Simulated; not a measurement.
# BN: a closer look at a trial structure, part 2 of 2

The task, for BN: repeat the electronic structure at other levels of theory.

DFT PBE, scalar-relativistic, plane waves, PAW. Earlier steps stand in the parts before.

### 5 Eigenvalues a small step from each edge (r2SCAN)

input.yaml

```yaml
crystal:
  lattice:
    - [2.5545348137, 0.0, 0.0]
    - [-1.2772674068, 2.2122920435, 0.0]
    - [0.0, 0.0, 4.2245049667]
  atoms:
    - { symbol: B, position: [0.3333333333, 0.6666666667, 0.3126939999] }
    - { symbol: B, position: [0.6666666667, 0.3333333333, 0.8126939999] }
    - { symbol: "N", position: [0.6666666667, 0.3333333333, 0.1873060001] }
    - { symbol: "N", position: [0.3333333333, 0.6666666667, 0.6873060001] }
basis:
  ecutwfc: 500
kpoints:
  mp_grid: { grid: [12, 12, 6] }
hamiltonian:
  xc: r2scan
scf:
  occupations: { method: gaussian, width: 0.02 }
output:
  forces: false
  stress: false
  eigenvalues: true
  eigenstates:
    kpoints:
      - [0.0, 0.0, 0.0]
      - [0.008131337, -0.004065668, 0.0]
      - [-0.008131337, 0.004065668, 0.0]
      - [0.0, 0.007041944, 0.0]
      - [0.0, -0.007041944, 0.0]
      - [0.0, 0.0, 0.013447017]
      - [0.0, 0.0, -0.013447017]
      - [0.005749723, 0.002104545, 0.0]
      - [-0.005749723, -0.002104545, 0.0]
      - [0.005749723, -0.002874862, 0.009508477]
      - [-0.005749723, 0.002874862, -0.009508477]
      - [0.0, 0.004979407, 0.009508477]
      - [0.0, -0.004979407, -0.009508477]
      - [0.00469463, 0.001718354, 0.007763639]
      - [-0.00469463, -0.001718354, -0.007763639]
      - [0.333333, 0.333333, 0.0]
      - [0.341464337, 0.329267332, 0.0]
      - [0.325201663, 0.337398668, 0.0]
      - [0.333333, 0.340374944, 0.0]
      - [0.333333, 0.326291056, 0.0]
      - [0.333333, 0.333333, 0.013447017]
      - [0.333333, 0.333333, -0.013447017]
      - [0.339082723, 0.335437545, 0.0]
      - [0.327583277, 0.331228455, 0.0]
      - [0.339082723, 0.330458138, 0.009508477]
      - [0.327583277, 0.336207862, -0.009508477]
      - [0.333333, 0.338312407, 0.009508477]
      - [0.333333, 0.328353593, -0.009508477]
      - [0.33802763, 0.335051354, 0.007763639]
      - [0.32863837, 0.331614646, -0.007763639]
    e_range: [-7.269308, 7.269308]
checkpoint:
  read: start.run
  write: ck
  compress: false
  write_wavefunctions: false
  write_every: 100000
```

Started as:

```sh
dft run input.yaml --threads 1 --pin off --max-ram 2560MiB --backend cpu --events-out ev --progress --plain --runs-dir out
```

The log of the run:

```text
Warning: RAYON_NUM_THREADS=1 ignored (pool sized by the plan → 1); use --threads N
Engine: dft, aarch64-unknown-linux-gnu
Pseudopotentials: kind: paw
Pseudopotential: B, paw, valence charge 3, recommended cutoff 500 eV (meta_gga), B.paw
Pseudopotential: N, paw, valence charge 5, recommended cutoff 500 eV (meta_gga), N.paw
Functional definition: r2SCAN
  parameter k0 = 0.174
  parameter k1 = 0.065
  parameter a1 = 4.9479
  exchange = r2scan_x(k0 = k0, k1 = k1, a1 = a1)
  correlation = r2scan_c
Crystal: 4 atoms, lattice volume = 23.874 Å³
Basis set: ecut = 500 eV, 591 PW (Γ), exchange–correlation on 80×80×128 points (64 copies of the dense FFT grid, shifted against one another)
Bands: 12, of which v1, the nominal top of the filled ones, is band 8 counted from 1 (7 counted from 0)
Symmetry: 12 space group operations
Space group: P63mc (ITA 186), of the structure as read, at distance tolerance 2.9e-5 Å
k-points: 76 of 864 (time reversal used)
Non-local potential: B, projectors of the file, l = 0: 2, l = 1: 2, l = 2: 1
Non-local potential: N, projectors of the file, l = 0: 2, l = 1: 2, l = 2: 1
PAW form: soft (Blöchl's): semilocal exchange-correlation on the pseudo side does not see the compensation charge
PAW frozen core: B, regenerated for the run's functional (the file was generated under x = pbe(κ = 0.804, μ = 0.2195149727645171), c = pbe(β = 0.06672455060314922))
PAW frozen core: N, regenerated for the run's functional (the file was generated under x = pbe(κ = 0.804, μ = 0.2195149727645171), c = pbe(β = 0.06672455060314922))
PAW one-centre angular grid: B, 302 points (default); XC on 160 Gauss nodes
PAW one-centre angular grid: N, 302 points (default); XC on 160 Gauss nodes
Initial density: read from a saved state, or passed on in memory by an earlier SCF of this step, an earlier step, the calling program or the single point that the run made first
Stability of the state it starts from, as read at its close in the unpolarized treatment: not read negative (Ritz values of 1 − χ₀K, real part plus size of imaginary part, from 0.99 to 1.2, by its mixing steps under the symmetry group of the SCF that read it)
Initial wavefunctions: pseudopotential atomic-orbital guess
Functional: x = r2scan, c = r2scan; τ floored in thin density (d = 2e-4 eV/Å³)
iter 1 solved again at ethr=3.44e-8 eV; its pass at ethr=3.10e-3 eV (dr2=5.50e-6 eV) is discarded
SCF iter   1: F=—  HF=-1087.931874 eV  |F-HF|=—  |Δ(HF+E_count)|=         —  Δρ=7.69e-6  dr2=8.54e-9  dr2_τ=3.68e-10  ethr=3.44e-8  ⟨swp⟩=3.1  Hψ=8099  notcnv=0
preconditioner: auto → none  [insulator: Δε(μ)=5.769 eV  Ē_g=18.650 eV  σ=0.020 eV  W_gap=1.00  n_scr=2 (ndim 8)  ℏωp=30.4 eV  f_vac=0.000  D(μ)=0.00/eV (n_scr^D=0)  ε∞_Penn≈3.7]
SCF iter   2: F=-1087.931874 eV  HF=-1087.931874 eV  |F-HF|=6.37e-10  |Δ(HF+E_count)|=   5.69e-9  Δρ=2.42e-6  dr2=3.31e-10  dr2_τ=3.61e-10  ethr=5.33e-11  ⟨swp⟩=4.4  Hψ=3078  notcnv=0
SCF 1 converged in 2 iterations: F = -1087.931874 eV  dr2 = 3.31e-10
NSCF: frozen V_eff on 30 k-points
SCF converged after 2 iterations
Free energy (F): -1087.931874 eV
Harris-Foulkes:  -1087.931874 eV  (|F-HF|=6.37e-10)
Internal energy: -1087.931874 eV  (E = F + TS)
E sigma→0 (E₀):  -1087.931874 eV
Fermi energy:    13.883458 eV
--- Per-component energies (eV) ---
  E_band       = 42.086771
  E_kinetic    = 370.719685
  E_local      = -354.347364  (includes V_loc(G=0)·N_el)
  E_nonlocal   = 111.555057
  E_hartree    = 100.710340
  E_xc         = -184.340444
  E_vxc        = -255.128385  (∫ρ·V_xc dr)
  E_paw        = -418.787185  (= ΣΔE_a)
  E_vpaw       = -46.114717  (= ΣTr[D̂ρ^β])
  E_aug_tail   = 0.000046  (compensation charges beyond the density's cutoff)
  E_vtau       = 13.981670  (kinetic-family band-sum trace: ∫τ·v_τ [+ j·A + Jᵃ·Aᵃ] dr)
  E_ewald      = -713.345995
  E_core_change = -0.096013  (= ΣΔE_core)
  E_smearing   = -0.000000  (= −TS)
  E_closure    = 0.000000  (closes the sum)
  Σ components = -1087.931874   (vs F -1087.931874, Δ=0.00e0)
--- Band table (eV; the first three rows and the last of 76) ---
  k-point 0: bands = ["-10.3455", "-6.1648", "-0.2051", "8.8178", "8.8178", "10.7343", "10.9988", "10.9988", "20.0600", "20.0600", "20.2632", "21.0432"]
  k-point 1: bands = ["-10.1748", "-6.7138", "0.6498", "8.9391", "8.9391", "9.8027", "10.8187", "10.8187", "20.2626", "20.2626", "20.6777", "21.0529"]
  k-point 2: bands = ["-9.6694", "-7.8021", "2.6334", "7.6411", "9.2843", "9.2843", "10.3594", "10.3594", "20.8282", "20.8282", "21.0834", "21.0856"]
  k-point 75: bands = ["-4.8568", "-4.8568", "1.8488", "1.8488", "3.1238", "3.1238", "7.8869", "7.8869", "20.9459", "20.9459", "21.9158", "21.9158"]
```

Wall time 4.8 s (1 thread of Arm Neoverse V2, shared host); peak memory 0.33 GiB.

The search puts the valence top at k = (0.000, 0.000, 0.000) and the conduction bottom at (0.333, 0.333, 0.000), 5.77 eV apart.

Curvature masses (electron masses; step 0.02 1/Å; n/a where the band is flat or the point is no extremum):

| carrier | band | x | y | z | [110] | [101] | [011] | [111] |
| --- | --- | --- | --- | --- | --- | --- | --- | --- |
| hole | 8 | 1.31 | 1.31 | 1.24 | 1.31 | 1.27 | 1.27 | 1.28 |
| hole | 7 | 0.34 | 0.34 | 1.24 | 0.34 | 0.53 | 0.53 | 0.45 |
| electron | 9 | 0.50 | 0.50 | 0.30 | 0.50 | 0.37 | 0.37 | 0.41 |

### 6 The levels side by side

| level | gap (eV) | pressure (GPa) | CPU time | against the first |
| --- | --- | --- | --- | --- |
| PBE | 5.23 | 0.0 | 37 s | × 1 |
| r2SCAN | 5.77 | -4.7 | 46 s | × 1.2 |

All at the geometry relaxed with the first.

### 7 Outcome

This closing draws on all 2 parts.

```
                                              quantity                                         value
                                          gap (r2SCAN)                 5.77 eV, indirect on the path
                                Bader charges (r2SCAN)                            B +2.25, N -2.25 e
                            gap over the zone (r2SCAN)                             5.77 eV, indirect
valence top, conduction bottom (fractional k) (r2SCAN)  (0.000, 0.000, 0.000), (0.333, 0.333, 0.000)
                                  hole masses (r2SCAN)  0.34 to 1.31 m0 along the directions sampled
                              electron masses (r2SCAN)  0.30 to 0.50 m0 along the directions sampled
```

The gap runs from 5.23 eV with PBE to 5.77 eV with r2SCAN. At this fixed cell r2SCAN gives -4.7 GPa, so it would relax to a smaller volume.
